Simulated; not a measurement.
Working through a rigid scan of one bond length of H5O2PSi, SMILES O[SiH](O)P

Computed with an electronic-structure code through its Python package.

Run as a notebook:

**Cell 1**
```python
import dft as az
import matplotlib.pyplot as plt
import numpy as np
```

**Cell 2**
```python
system = (
    az.Crystal.molecule()
    .atom("O", [-1.5737, -0.7394, -0.3691])
    .atom("Si", [-0.4022, 0.2307, 0.2681])
    .atom("O", [-0.664, 1.7741, -0.2437])
    .atom("P", [1.5194, -0.449, -0.5455])
    .atom("H", [-1.4397, -1.692, -0.2496])
    .atom("H", [-0.4095, 0.1437, 1.7402])
    .atom("H", [-1.089, 1.8405, -1.1123])
    .atom("H", [2.3437, 0.4361, 0.1867])
    .atom("H", [1.715, -1.5447, 0.3253])
)
```

**Cell 3**
```python
symbols = [site.symbol for site in system.cartesian_sites]
start = np.array([site.position_ang for site in system.cartesian_sites])
axis = (start[4] - start[0]) / np.linalg.norm(start[4] - start[0])
moving = [4]
lengths, energies = [0.853, 0.892, 0.931, 0.969, 1.008, 1.047, 1.086, 1.144], []
for length in lengths:
    xyz = start.copy()
    xyz[moving] += (length - np.linalg.norm(start[4] - start[0])) * axis
    point = az.Crystal.molecule()
    for symbol, place in zip(symbols, xyz):
        point = point.atom(symbol, place.tolist())
    base = (
        point.calculation()
        .basis(gaussian="def2-SVP")
        .functional("pbe")
    )
    report = base.run(threads=1).report
    energies.append(report["free_energy_ev"])
    print(f"r = {length:6.3f} A  E = {energies[-1]:.5f} eV  <S^2> = {abs(report['mean_field']['state']['spin_squared']):.3f}")
```
Output:
```text
r =  0.853 A  E = -21322.00111 eV  <S^2> = 0.000
r =  0.892 A  E = -21322.28029 eV  <S^2> = 0.000
r =  0.931 A  E = -21322.42781 eV  <S^2> = 0.000
r =  0.969 A  E = -21322.47406 eV  <S^2> = 0.000
r =  1.008 A  E = -21322.44488 eV  <S^2> = 0.000
r =  1.047 A  E = -21322.35664 eV  <S^2> = 0.000
r =  1.086 A  E = -21322.22404 eV  <S^2> = 0.000
r =  1.144 A  E = -21321.96892 eV  <S^2> = 0.000
```

**Cell 4**
```python
fit = np.polynomial.Polynomial.fit(lengths, np.array(energies) - min(energies), 4).convert()
roots = [r.real for r in fit.deriv().roots() if abs(r.imag) < 1e-9 and fit.deriv(2)(r.real) > 0]
r_e = min(roots, key=lambda r: abs(r - lengths[int(np.argmin(energies))]))
print(f"minimum of the fit at {r_e:.4f} A, force constant {fit.deriv(2)(r_e):.2f} eV/A^2")
plt.figure(figsize=(4.5, 3))
plt.plot(lengths, np.array(energies) - min(energies), "o-")
plt.xlabel("bond length (A)")
plt.ylabel("E - E(min) (eV)")
plt.tight_layout()
plt.savefig("scan.png", dpi=100)
```
Output:
```text
minimum of the fit at 0.9720 A, force constant 50.16 eV/A^2
```

What to keep in mind:
- These settings explore the input space; basis and method may be short of convergence.
- The rest of the molecule is held rigid at a force-field or estimated start geometry, and the basis set is modest; single-reference methods fail as a bond breaks.
- The orbitals are restricted, so S² is zero by construction.
- Run time: 16 s on 1 thread of Arm Neoverse V1, on a shared host, peak memory 0.22 GiB.
